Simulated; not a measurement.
Debugging vertical energies of changing the electron count of BrH₇OSi₃, SMILES [SiH3]O[SiH2][SiH2]Br (unnamed code through its Python package).

`brh7osi3_ip.py`
```python
import dft as az


def energy(molecule, charge=0, unpaired=0):
    calc = molecule.calculation().basis(gaussian='def2-SVPD').functional('hf')
    if charge:
        calc = calc.charge(charge)
    if unpaired:
        calc = calc.spin('collinear', total=unpaired)
    return calc.run().report()['free_energy_ev']

GEOMETRY = '''
Si   -2.22120    0.50760    0.28640
O    -1.14400   -0.24600   -0.72030
Si    0.45870   -0.15140   -1.14070
Si    1.85520   -0.53800    0.67180
Br    3.98180   -0.37860    0.06340
H    -2.31510    1.94210   -0.07280
H    -3.54880   -0.14000    0.17020
H    -1.72560    0.38570    1.67850
H     0.72130   -1.14980   -2.21000
H     0.71730    1.19870   -1.70680
H     1.62400   -1.89510    1.23860
H     1.59640    0.46480    1.74170
'''

geometry = az.Crystal.molecule()
for line in GEOMETRY.strip().splitlines():
    symbol, *xyz = line.split()
    geometry = geometry.atom(symbol, [float(v) for v in xyz])

parent = energy(geometry, 0, 0)
cation = energy(geometry, 1, 1)
print(f'E(N)   = {parent:.5f} eV')
print(f'E(N-1) = {cation:.5f} eV  (1 unpaired)')
print(f'vertical ionisation energy {cation - parent:.3f} eV')
anion = energy(geometry, -1, 1)
print(f'E(N+1) = {anion:.5f} eV  (1 unpaired)')
print(f'vertical electron affinity {parent - anion:.3f} eV' + ('' if anion < parent else ' (unbound in this basis)'))
print(f'fundamental gap IP - EA = {cation + anion - 2 * parent:.3f} eV')
```

```console
$ python brh7osi3_ip.py
Traceback (most recent call last):
  File "brh7osi3_ip.py", line 32, in <module>
    parent = energy(geometry, 0, 0)
  File "brh7osi3_ip.py", line 10, in energy
    return calc.run().report()['free_energy_ev']
           ~~~~~~~~~~~~~~~~~^^
TypeError: 'dict' object is not callable
$ echo $?
1
```

Find the fault and give the corrected script.

The fault: report is a dict, not a method. The correction:

```diff
--- before
+++ after
@@ -9,3 +9,3 @@
         calc = calc.spin('collinear', total=unpaired)
-    return calc.run().report()['free_energy_ev']
+    return calc.run().report['free_energy_ev']
```

The mended script runs so:

```console
$ python brh7osi3_ip.py
E(N)   = -95719.93335 eV
E(N-1) = -95710.22434 eV  (1 unpaired)
vertical ionisation energy 9.709 eV
E(N+1) = -95718.49484 eV  (1 unpaired)
vertical electron affinity -1.439 eV (unbound in this basis)
fundamental gap IP - EA = 11.148 eV
```

Notes:
- Total energies depend on the basis set; only differences at equal settings carry meaning.
- The geometry is a force-field or estimated start, not a minimum of this method, and the basis set is short of its limit. All parts are taken at fixed geometry, without zero-point energy. At an unrelaxed start these energies can be a whole eV from those at the minimum, and a small affinity can change sign.
- Hartree-Fock leaves correlation out, so bond, atomisation and ionisation energies come out well too low.
- A negative electron affinity means that the anion is unbound here; its size hangs on the basis and tends to about zero as the basis grows, and so does its part in any gap built on it.
- It ran for 3.8 min on 1 thread of Arm Neoverse V1 (shared host), peak memory 0.86 GiB.
